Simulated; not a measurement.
# F₂H₆OSi: a reaction over two bond lengths

A grid of calculations on F2H6OSi, to see where the energy is lowest and how it rises around there.

Computed with an electronic-structure code. Level: RKS PBE0-D4/def2-SVP.

**1. Reference run: F2H6OSi, relaxed**

Input file input.yaml:

```yaml
crystal:
  periodic: [false, false, false]
  atoms:
    - { symbol: Si, position_ang: [-0.658398, 0.426161, -0.862351] }
    - { symbol: F, position_ang: [0.464039, -1.232604, -0.812169] }
    - { symbol: H, position_ang: [-1.191031, 1.824869, -0.583616] }
    - { symbol: H, position_ang: [-0.167368, 0.522062, -2.27114] }
    - { symbol: H, position_ang: [-1.827295, -0.456757, -0.545257] }
    - { symbol: H, position_ang: [0.852585, -0.297925, 1.317261] }
    - { symbol: O, position_ang: [0.637413, 0.792324, 0.701932] }
    - { symbol: H, position_ang: [0.734692, -1.557143, 0.307565] }
    - { symbol: F, position_ang: [0.948677, -1.485742, 1.483785] }
    - { symbol: H, position_ang: [0.206586, 1.464954, 1.263889] }
basis:
  gaussian: { orbitals: def2-SVP }
hamiltonian:
  xc: pbe0
  dispersion: d4
output:
  forces: true
relax:
  f_tol: 0.02
  max_steps: 120
  constraints:
    - { distance: [0, 6] }
    - { distance: [5, 8] }
    - { distance: [1, 7] }
    - { distance: [0, 1] }
    - { distance: [5, 6] }
    - { distance: [7, 8] }
  escape_saddle: false
```

Launch:

```
dft run input.yaml --threads 1 --pin off --max-ram 2560MiB --backend cpu --events-out ev --progress --plain --runs-dir out
```

Output, cut to the lines that bear on the results:

```text
Warning: RAYON_NUM_THREADS=1 ignored (pool sized by the plan → 1); use --threads N
[...]
Functional definition: PBE0
[...]
930 factors; integrals over basis functions are off by at most 5.4e-4 eV
[...]
mean field -15437.24467817 eV, -567.3082781826 hartree, gradient 2.2e-5 eV, S^2 0.000000; 0 other end points of the search recorded, 0 dependent functions left out
[...]
reference -15437.24470129 eV, -567.3082790322 hartree; 23, 23 occupied and 67, 67 virtual orbitals, 930 factors
relax step   1: F+E_penalty+E_count = -15437.35956078 eV  Δ(F+E_penalty+E_count) = +0.000e0 eV  max|allowed force component| = 4.405e-1 eV/Å  Δτ_max = 0.0000 Å  (25 SCF iters, accepted)
[...]
relax step   5: F+E_penalty+E_count = -15437.37316201 eV  Δ(F+E_penalty+E_count) = -7.438e-4 eV  max|allowed force component| = 1.808e-2 eV/Å  Δτ_max = 0.0362 Å  (29 SCF iters, accepted)
[...]
relax step   6: F+E_penalty+E_count = -15437.37331012 eV  Δ(F+E_penalty+E_count) = -1.481e-4 eV  max|allowed force component| = 1.976e-2 eV/Å  Δτ_max = 0.0205 Å  (29 SCF iters, accepted)
  distance Si 0 - O 6 held at 2.064021 Å   reaction = +2.1154e0 eV/Å
  distance H 5 - F 8 held at 1.203276 Å   reaction = +9.8375e-1 eV/Å
  distance F 1 - H 7 held at 1.196822 Å   reaction = +1.4952e0 eV/Å
  distance Si 0 - F 1 held at 2.003468 Å   reaction = +5.4303e-1 eV/Å
  distance H 5 - O 6 held at 1.270264 Å   reaction = +1.9237e0 eV/Å
  distance H 7 - F 8 held at 1.197657 Å   reaction = +1.2298e0 eV/Å
930 factors; integrals over basis functions are off by at most 5.0e-4 eV
[...]
mean field -15437.25899920 eV, -567.3088044708 hartree, gradient 6.2e-6 eV, S^2 0.000000; 1 other end points of the search recorded, 0 dependent functions left out
[...]
reference -15437.25902237 eV, -567.3088053221 hartree; 23, 23 occupied and 67, 67 virtual orbitals, 930 factors
Total energy: -15437.37333328 eV, -567.3130061707 hartree
Atom 0 at    -0.681158     0.438546    -0.877946 Å, force     1.590323    -0.112606     1.668515 eV/Å
Atom 1 at     0.399382    -1.245809    -0.781678 Å, force     0.151506     0.055926     1.344622 eV/Å
Atom 2 at    -1.186349     1.835234    -0.610143 Å, force    -0.001685    -0.014444    -0.014057 eV/Å
Atom 3 at    -0.136963     0.515180    -2.255430 Å, force    -0.008896     0.005695     0.010040 eV/Å
Atom 4 at    -1.856627    -0.423893    -0.589120 Å, force     0.003615     0.011831    -0.003467 eV/Å
Atom 5 at     0.877780    -0.303003     1.326659 Å, force    -0.315058     0.663948    -0.800568 eV/Å
Atom 6 at     0.582829     0.772877     0.719159 Å, force    -0.846504    -1.965660    -0.712514 eV/Å
Atom 7 at     0.753590    -1.567182     0.315426 Å, force    -0.150684     0.488925    -0.176934 eV/Å
Atom 8 at     1.040629    -1.485902     1.475333 Å, force    -0.426781     0.886142    -1.310951 eV/Å
Atom 9 at     0.206788     1.464152     1.277639 Å, force     0.004164    -0.019757    -0.004684 eV/Å
Dipole moment:    -0.193926     0.342928     0.195104 e Å
```

It took 38 s on 1 thread of Arm Neoverse N1, shared host; peak memory 0.17 GiB.

Step by step:

| step | energy from step 1 (eV) | largest force component (eV/Å) |
| --- | --- | --- |
| 1 | 0.0000 | 0.4405 |
| 2 | -0.0104 | 0.1396 |
| 3 | -0.0120 | 0.0274 |
| 4 | -0.0129 | 0.0319 |
| 5 | -0.0136 | 0.0181 |
| 6 | -0.0137 | 0.0198 |

Close pairs (by a distance rule), those that changed most:

| bond | before (Å) | after (Å) | change (Å) |
| --- | --- | --- | --- |
| Si1–H3 | 1.522 | 1.509 | -0.013 |
| Si1–H5 | 1.499 | 1.486 | -0.013 |
| Si1–H4 | 1.495 | 1.483 | -0.012 |
| O7–H10 | 0.977 | 0.965 | -0.012 |

**2. Setting up the map**

- distance Si1–O7 (bond that forms): 9 values from 1.593 to 3.093 Å
- distance Si1–F2 (bond that breaks): 9 values from 1.539 to 3.039 Å

Relaxed at each point: all other coordinates. Energies count from a guessed transition structure relaxed with its forming and breaking bonds held. Points are written as (first, second).

Of the runs on the grid, 3 are shown in the steps below; the others differ only in the two coordinates.

**3. Grid point (2.224 Å, 1.979 Å)**

Input file input.yaml:

```yaml
crystal:
  periodic: [false, false, false]
  atoms:
    - { symbol: Si, position_ang: [-0.728552, 0.404524, -0.956573] }
    - { symbol: F, position_ang: [0.363318, -1.23211, -0.742825] }
    - { symbol: H, position_ang: [-1.09641, 1.821791, -0.586637] }
    - { symbol: H, position_ang: [-0.13982, 0.52489, -2.313729] }
    - { symbol: H, position_ang: [-1.942565, -0.386203, -0.626696] }
    - { symbol: H, position_ang: [0.836519, -0.117911, 1.196841] }
    - { symbol: O, position_ang: [0.595598, 0.726235, 0.801069] }
    - { symbol: H, position_ang: [0.821482, -1.605295, 0.454121] }
    - { symbol: F, position_ang: [1.109388, -1.536497, 1.422138] }
    - { symbol: H, position_ang: [0.180944, 1.400778, 1.35219] }
basis:
  gaussian: { orbitals: def2-SVP }
hamiltonian:
  xc: pbe0
  dispersion: d4
output:
  forces: true
relax:
  f_tol: 0.02
  max_steps: 50
  escape_saddle: false
  constraints: [{ distance: [0, 6] }, { distance: [0, 1] }]
scf:
  lower_state_search: "off"
```

Launch:

```
dft run input.yaml --threads 1 --pin off --max-ram 2560MiB --backend cpu --events-out ev --progress --plain --runs-dir out
```

Output:

```text
Warning: RAYON_NUM_THREADS=1 ignored (pool sized by the plan → 1); use --threads N
The last accepted step is kept in <dir> (removed where the run ends without a failure and the disk answers)
Engine: dft, aarch64-unknown-linux-gnu
Functional definition: PBE0
  parameter a = 0.25
  parameter kappa = 0.804
  parameter beta = 0.06672455060314922
  exchange = (1 - a)*pbe_x(kappa = kappa, mu = beta*pi^2/3) + a*exact_x
  correlation = pbe_c(beta = beta)
these checks for a lower state are left out or cut short: stability, starts, cluster_reference, orbital_swaps, neighbouring_geometries, increment
927 factors; integrals over basis functions are off by at most 4.1e-4 eV
mean field evaluation 1: about -15433.1146 eV, gradient 5.2e1 eV
mean field evaluation 2: about -15429.3371 eV, gradient 7.0e1 eV
mean field evaluation 4: about -15437.3519 eV, gradient 2.4e0 eV
mean field evaluation 8: about -15437.3690 eV, gradient 3.9e-2 eV
mean field evaluation 16: about -15437.3690 eV, gradient 3.7e-6 eV
mean field -15437.36902221 eV, -567.3128477417 hartree, gradient 3.7e-6 eV, S^2 0.000000; 0 other end points of the search recorded, 0 dependent functions left out
the calculation of the forces begins
reference -15437.36904520 eV, -567.3128485867 hartree; 23, 23 occupied and 67, 67 virtual orbitals, 927 factors
relax step   1: F+E_penalty+E_count = -15437.48169508 eV  Δ(F+E_penalty+E_count) = +0.000e0 eV  max|allowed force component| = 2.439e0 eV/Å  Δτ_max = 0.0000 Å  (14 SCF iters, accepted)
  distance Si 0 - O 6 held at 2.224000 Å   reaction = +2.1056e0 eV/Å
  distance Si 0 - F 1 held at 1.979000 Å   reaction = +1.8599e0 eV/Å
these checks for a lower state are left out or cut short: stability, starts, cluster_reference, orbital_swaps, neighbouring_geometries, increment
927 factors; integrals over basis functions are off by at most 4.6e-4 eV
mean field -15437.46726480 eV, -567.3164580901 hartree, gradient 7.5e-7 eV, S^2 0.000000; 0 other end points of the search recorded, 0 dependent functions left out
the calculation of the forces begins
reference -15437.46728806 eV, -567.3164589450 hartree; 23, 23 occupied and 67, 67 virtual orbitals, 927 factors
relax step   2: F+E_penalty+E_count = -15437.57924780 eV  Δ(F+E_penalty+E_count) = -9.755e-2 eV  max|allowed force component| = 5.826e-1 eV/Å  Δτ_max = 0.0847 Å  (19 SCF iters, accepted)
  distance Si 0 - O 6 held at 2.224000 Å   reaction = +1.3883e0 eV/Å
  distance Si 0 - F 1 held at 1.979000 Å   reaction = +1.9673e0 eV/Å
these checks for a lower state are left out or cut short: stability, starts, cluster_reference, orbital_swaps, neighbouring_geometries, increment
927 factors; integrals over basis functions are off by at most 4.8e-4 eV
mean field -15437.49487636 eV, -567.3174727965 hartree, gradient 2.7e-6 eV, S^2 0.000000; 0 other end points of the search recorded, 0 dependent functions left out
the calculation of the forces begins
reference -15437.49489955 eV, -567.3174736487 hartree; 23, 23 occupied and 67, 67 virtual orbitals, 927 factors
relax step   3: F+E_penalty+E_count = -15437.60647001 eV  Δ(F+E_penalty+E_count) = -2.722e-2 eV  max|allowed force component| = 3.532e-1 eV/Å  Δτ_max = 0.0444 Å  (19 SCF iters, accepted)
[... from here on, the SCF cycles and remarks between the steps are left out ...]
relax step   4: F+E_penalty+E_count = -15437.60869246 eV  Δ(F+E_penalty+E_count) = -2.222e-3 eV  max|allowed force component| = 2.888e-1 eV/Å  Δτ_max = 0.1116 Å  (19 SCF iters, accepted)
relax step   5: F+E_penalty+E_count = -15437.62507363 eV  Δ(F+E_penalty+E_count) = -1.638e-2 eV  max|allowed force component| = 1.937e-1 eV/Å  Δτ_max = 0.0298 Å  (21 SCF iters, accepted)
relax step   6: F+E_penalty+E_count = -15437.64492192 eV  Δ(F+E_penalty+E_count) = -1.985e-2 eV  max|allowed force component| = 1.674e-1 eV/Å  Δτ_max = 0.1450 Å  (18 SCF iters, accepted)
relax step   7: F+E_penalty+E_count = -15437.67327554 eV  Δ(F+E_penalty+E_count) = -2.835e-2 eV  max|allowed force component| = 4.260e-1 eV/Å  Δτ_max = 0.1957 Å  (18 SCF iters, accepted)
relax step   8: F+E_penalty+E_count = -15437.69006256 eV  Δ(F+E_penalty+E_count) = -1.679e-2 eV  max|allowed force component| = 7.471e-1 eV/Å  Δτ_max = 0.1601 Å  (18 SCF iters, accepted)
relax step   9: F+E_penalty+E_count = -15437.71957066 eV  Δ(F+E_penalty+E_count) = -2.951e-2 eV  max|allowed force component| = 3.812e-1 eV/Å  Δτ_max = 0.2002 Å  (20 SCF iters, accepted)
relax step  10: F+E_penalty+E_count = -15437.75307905 eV  Δ(F+E_penalty+E_count) = -3.351e-2 eV  max|allowed force component| = 4.227e-1 eV/Å  Δτ_max = 0.1952 Å  (18 SCF iters, accepted)
relax step  11: F+E_penalty+E_count = -15437.78238283 eV  Δ(F+E_penalty+E_count) = -2.930e-2 eV  max|allowed force component| = 1.770e-1 eV/Å  Δτ_max = 0.2000 Å  (18 SCF iters, accepted)
relax step  12: F+E_penalty+E_count = -15437.78212969 eV  Δ(F+E_penalty+E_count) = +2.531e-4 eV  max|allowed force component| = 3.128e-1 eV/Å  Δτ_max = 0.0304 Å  (21 SCF iters, rejected (line search))
relax step  13: F+E_penalty+E_count = -15437.78617660 eV  Δ(F+E_penalty+E_count) = -3.794e-3 eV  max|allowed force component| = 5.121e-2 eV/Å  Δτ_max = 0.0151 Å  (21 SCF iters, accepted)
relax step  14: F+E_penalty+E_count = -15437.78913653 eV  Δ(F+E_penalty+E_count) = -2.960e-3 eV  max|allowed force component| = 4.143e-2 eV/Å  Δτ_max = 0.0846 Å  (19 SCF iters, accepted)
relax step  15: F+E_penalty+E_count = -15437.78934679 eV  Δ(F+E_penalty+E_count) = -2.103e-4 eV  max|allowed force component| = 1.976e-1 eV/Å  Δτ_max = 0.0922 Å  (19 SCF iters, accepted)
relax step  16: F+E_penalty+E_count = -15437.79040486 eV  Δ(F+E_penalty+E_count) = -1.058e-3 eV  max|allowed force component| = 8.913e-2 eV/Å  Δτ_max = 0.0181 Å  (21 SCF iters, accepted)
relax step  17: F+E_penalty+E_count = -15437.79174235 eV  Δ(F+E_penalty+E_count) = -1.337e-3 eV  max|allowed force component| = 7.500e-3 eV/Å  Δτ_max = 0.0548 Å  (19 SCF iters, accepted)
relax step  18: F+E_penalty+E_count = -15437.78724954 eV  Δ(F+E_penalty+E_count) = +4.493e-3 eV  max|allowed force component| = 4.542e-1 eV/Å  Δτ_max = 0.1973 Å  (18 SCF iters, rejected (line search))
relax step  19: F+E_penalty+E_count = -15437.79292254 eV  Δ(F+E_penalty+E_count) = -1.180e-3 eV  max|allowed force component| = 1.305e-1 eV/Å  Δτ_max = 0.0966 Å  (19 SCF iters, accepted)
relax step  20: F+E_penalty+E_count = -15437.79393336 eV  Δ(F+E_penalty+E_count) = -1.011e-3 eV  max|allowed force component| = 2.057e-1 eV/Å  Δτ_max = 0.0962 Å  (19 SCF iters, accepted)
relax step  21: F+E_penalty+E_count = -15437.79651546 eV  Δ(F+E_penalty+E_count) = -2.582e-3 eV  max|allowed force component| = 1.743e-1 eV/Å  Δτ_max = 0.0434 Å  (20 SCF iters, accepted)
relax step  22: F+E_penalty+E_count = -15437.80086612 eV  Δ(F+E_penalty+E_count) = -4.351e-3 eV  max|allowed force component| = 1.909e-1 eV/Å  Δτ_max = 0.0720 Å  (19 SCF iters, accepted)
relax step  23: F+E_penalty+E_count = -15437.79292069 eV  Δ(F+E_penalty+E_count) = +7.945e-3 eV  max|allowed force component| = 8.182e-1 eV/Å  Δτ_max = 0.1951 Å  (18 SCF iters, rejected (line search))
relax step  24: F+E_penalty+E_count = -15437.80863230 eV  Δ(F+E_penalty+E_count) = -7.766e-3 eV  max|allowed force component| = 6.195e-2 eV/Å  Δτ_max = 0.0976 Å  (19 SCF iters, accepted)
relax step  25: F+E_penalty+E_count = -15437.81521592 eV  Δ(F+E_penalty+E_count) = -6.584e-3 eV  max|allowed force component| = 1.909e-1 eV/Å  Δτ_max = 0.0975 Å  (19 SCF iters, accepted)
relax step  26: F+E_penalty+E_count = -15437.81208106 eV  Δ(F+E_penalty+E_count) = +3.135e-3 eV  max|allowed force component| = 6.132e-1 eV/Å  Δτ_max = 0.1454 Å  (18 SCF iters, rejected (line search))
relax step  27: F+E_penalty+E_count = -15437.82276813 eV  Δ(F+E_penalty+E_count) = -7.552e-3 eV  max|allowed force component| = 1.165e-1 eV/Å  Δτ_max = 0.0727 Å  (19 SCF iters, accepted)
relax step  28: F+E_penalty+E_count = -15437.82823745 eV  Δ(F+E_penalty+E_count) = -5.469e-3 eV  max|allowed force component| = 1.079e-1 eV/Å  Δτ_max = 0.0721 Å  (19 SCF iters, accepted)
relax step  29: F+E_penalty+E_count = -15437.83280842 eV  Δ(F+E_penalty+E_count) = -4.571e-3 eV  max|allowed force component| = 2.662e-1 eV/Å  Δτ_max = 0.1118 Å  (19 SCF iters, accepted)
relax step  30: F+E_penalty+E_count = -15437.83381877 eV  Δ(F+E_penalty+E_count) = -1.010e-3 eV  max|allowed force component| = 2.930e-1 eV/Å  Δτ_max = 0.0895 Å  (19 SCF iters, accepted)
relax step  31: F+E_penalty+E_count = -15437.84139272 eV  Δ(F+E_penalty+E_count) = -7.574e-3 eV  max|allowed force component| = 1.244e-1 eV/Å  Δτ_max = 0.0989 Å  (19 SCF iters, accepted)
relax step  32: F+E_penalty+E_count = -15437.84437932 eV  Δ(F+E_penalty+E_count) = -2.987e-3 eV  max|allowed force component| = 3.161e-2 eV/Å  Δτ_max = 0.0550 Å  (21 SCF iters, accepted)
relax step  33: F+E_penalty+E_count = -15437.84474612 eV  Δ(F+E_penalty+E_count) = -3.668e-4 eV  max|allowed force component| = 2.131e-2 eV/Å  Δτ_max = 0.0098 Å  (22 SCF iters, accepted)
  distance Si 0 - O 6 held at 2.224000 Å   reaction = +1.4305e-1 eV/Å
  distance Si 0 - F 1 held at 1.979000 Å   reaction = +2.9250e0 eV/Å
these checks for a lower state are left out or cut short: stability, starts, cluster_reference, orbital_swaps, neighbouring_geometries, increment
927 factors; integrals over basis functions are off by at most 5.5e-4 eV
mean field -15437.73166209 eV, -567.3261745116 hartree, gradient 7.8e-7 eV, S^2 0.000000; 0 other end points of the search recorded, 0 dependent functions left out
the calculation of the forces begins
reference -15437.73168525 eV, -567.3261753624 hartree; 23, 23 occupied and 67, 67 virtual orbitals, 927 factors
relax step  34: F+E_penalty+E_count = -15437.84478713 eV  Δ(F+E_penalty+E_count) = -4.101e-5 eV  max|allowed force component| = 1.004e-2 eV/Å  Δτ_max = 0.0135 Å  (21 SCF iters, accepted)
  distance Si 0 - O 6 held at 2.224000 Å   reaction = +1.5004e-1 eV/Å
  distance Si 0 - F 1 held at 1.979000 Å   reaction = +2.9195e0 eV/Å
Total energy: -15437.84481028 eV, -567.3303326307 hartree
Atom 0 at    -0.635835     0.476892    -0.993461 Å, force     1.029377    -2.652445     0.809835 eV/Å
Atom 1 at     0.039833    -1.326710    -0.538564 Å, force    -0.998264     2.663066    -0.667929 eV/Å
Atom 2 at     0.422529     1.510776    -1.076763 Å, force     0.000505    -0.000545     0.001860 eV/Å
Atom 3 at    -0.907440     0.018531    -2.390297 Å, force    -0.000285     0.001947    -0.001754 eV/Å
Atom 4 at    -1.958769     0.824470    -0.416326 Å, force     0.001303     0.000598     0.001317 eV/Å
Atom 5 at     0.775714     0.158684     1.277028 Å, force    -0.009716     0.000068     0.007901 eV/Å
Atom 6 at    -0.094182     0.614960     1.159148 Å, force    -0.029492    -0.007471    -0.154635 eV/Å
Atom 7 at     1.203050    -1.320101     0.315214 Å, force     0.010041    -0.003865     0.004309 eV/Å
Atom 8 at     1.860604    -1.043737     0.975189 Å, force    -0.005951     0.001614    -0.005941 eV/Å
Atom 9 at    -0.705602     0.086438     1.688732 Å, force     0.002481    -0.002969     0.005037 eV/Å
Dipole moment:    -0.386116     0.254517     0.169817 e Å
Checks for a lower state left out: stability, starts, cluster_reference, orbital_swaps, neighbouring_geometries, increment
```

Run time: 2.5 min. Hardware: 1 thread of Arm Neoverse N1, shared host; peak memory 0.15 GiB.

Along the way: (not every step is listed) (the energy doesn't fall at every step)

| step | energy from step 1 (eV) | largest force component (eV/Å) |
| --- | --- | --- |
| 1 | 0.0000 | 2.4393 |
| 2 | -0.0976 | 0.5826 |
| 3 | -0.1248 | 0.3532 |
| 4 | -0.1270 | 0.2888 |
| 5 | -0.1434 | 0.1937 |
| 6 | -0.1632 | 0.1674 |
| 7 | -0.1916 | 0.4260 |
| 8 | -0.2084 | 0.7471 |
| 9 | -0.2379 | 0.3812 |
| 11 | -0.3007 | 0.1770 |
| 13 | -0.3045 | 0.0512 |
| 15 | -0.3077 | 0.1976 |
| 17 | -0.3100 | 0.0075 |
| 19 | -0.3112 | 0.1305 |
| 21 | -0.3148 | 0.1743 |
| 23 | -0.3112 | 0.8182 |
| 25 | -0.3335 | 0.1909 |
| 27 | -0.3411 | 0.1165 |
| 29 | -0.3511 | 0.2662 |
| 30 | -0.3521 | 0.2930 |
| 31 | -0.3597 | 0.1244 |
| 32 | -0.3627 | 0.0316 |
| 33 | -0.3631 | 0.0213 |
| 34 | -0.3631 | 0.0100 |

Distances of close pairs at the start and the end, largest changes first:

| bond | before (Å) | after (Å) | change (Å) |
| --- | --- | --- | --- |
| H8–F9 | 1.012 | 0.972 | -0.041 |
| Si1–H3 | 1.510 | 1.482 | -0.028 |
| H6–O7 | 0.963 | 0.989 | +0.026 |
| Si1–H4 | 1.484 | 1.495 | +0.011 |
| O7–H10 | 0.965 | 0.966 | +0.002 |
| Si1–H5 | 1.486 | 1.485 | -0.001 |

That is −45 kJ/mol from the zero.

**4. Point (2.640 Å, 1.650 Å)**

Input file input.yaml:

```yaml
crystal:
  periodic: [false, false, false]
  atoms:
    - { symbol: Si, position_ang: [-0.631636, 0.368696, -1.180333] }
    - { symbol: F, position_ang: [0.029406, -1.069956, -0.715785] }
    - { symbol: H, position_ang: [0.382766, 1.447518, -1.115824] }
    - { symbol: H, position_ang: [-0.970057, 0.095743, -2.615882] }
    - { symbol: H, position_ang: [-1.896955, 0.635368, -0.451015] }
    - { symbol: H, position_ang: [0.772732, 0.182985, 1.423726] }
    - { symbol: O, position_ang: [0.006696, 0.703837, 1.359315] }
    - { symbol: H, position_ang: [1.222419, -1.386809, 0.364652] }
    - { symbol: F, position_ang: [1.800412, -1.255028, 1.095469] }
    - { symbol: H, position_ang: [-0.715885, 0.277843, 1.835575] }
basis:
  gaussian: { orbitals: def2-SVP }
hamiltonian:
  xc: pbe0
  dispersion: d4
output:
  forces: true
relax:
  f_tol: 0.02
  max_steps: 50
  escape_saddle: false
  constraints: [{ distance: [0, 6] }, { distance: [0, 1] }]
scf:
  lower_state_search: "off"
```

Launch:

```
dft run input.yaml --threads 1 --pin off --max-ram 2560MiB --backend cpu --events-out ev --progress --plain --runs-dir out
```

Output, cut to the lines that bear on the results:

```text
Warning: RAYON_NUM_THREADS=1 ignored (pool sized by the plan → 1); use --threads N
[...]
Functional definition: PBE0
[...]
922 factors; integrals over basis functions are off by at most 3.0e-4 eV
[...]
mean field -15438.30666430 eV, -567.3473054531 hartree, gradient 1.7e-6 eV, S^2 0.000000; 0 other end points of the search recorded, 0 dependent functions left out
[...]
reference -15438.30668797 eV, -567.3473063229 hartree; 23, 23 occupied and 67, 67 virtual orbitals, 922 factors
relax step   1: F+E_penalty+E_count = -15438.41732546 eV  Δ(F+E_penalty+E_count) = +0.000e0 eV  max|allowed force component| = 2.193e0 eV/Å  Δτ_max = 0.0000 Å  (14 SCF iters, accepted)
[...]
relax step   6: F+E_penalty+E_count = -15438.50375405 eV  Δ(F+E_penalty+E_count) = -1.641e-2 eV  max|allowed force component| = 2.975e-2 eV/Å  Δτ_max = 0.0647 Å  (18 SCF iters, accepted)
[...]
Atom 1 at     0.072371    -1.053365    -0.764284 Å, force     0.174748    -0.354705     0.108588 eV/Å
Atom 2 at     0.340278     1.484665    -1.154394 Å, force     0.001232    -0.000679     0.001452 eV/Å
Atom 3 at    -0.971051     0.105939    -2.637023 Å, force     0.001253     0.001011     0.005338 eV/Å
Atom 4 at    -1.911760     0.584297    -0.480726 Å, force    -0.003501    -0.002315     0.004650 eV/Å
Atom 5 at     0.790255     0.169789     1.499127 Å, force     0.008458    -0.000758     0.002428 eV/Å
Atom 6 at    -0.002190     0.709936     1.336663 Å, force    -0.003521     0.004138     0.008285 eV/Å
Atom 7 at     1.209494    -1.381871     0.365228 Å, force     0.000442     0.001392     0.011076 eV/Å
Atom 8 at     1.770256    -1.314569     1.116321 Å, force    -0.003235    -0.000859    -0.009035 eV/Å
Atom 9 at    -0.662907     0.324289     1.922898 Å, force    -0.000571    -0.001576     0.000203 eV/Å
Dipole moment:    -0.314129     0.023340     0.037579 e Å
Checks for a lower state left out: stability, starts, cluster_reference, orbital_swaps, neighbouring_geometries, increment
```

It took 32 s on 1 thread of Arm Neoverse N1, shared host; peak memory 0.15 GiB.

On the map this point reads −109 kJ/mol.

[end of part 1 of 2]
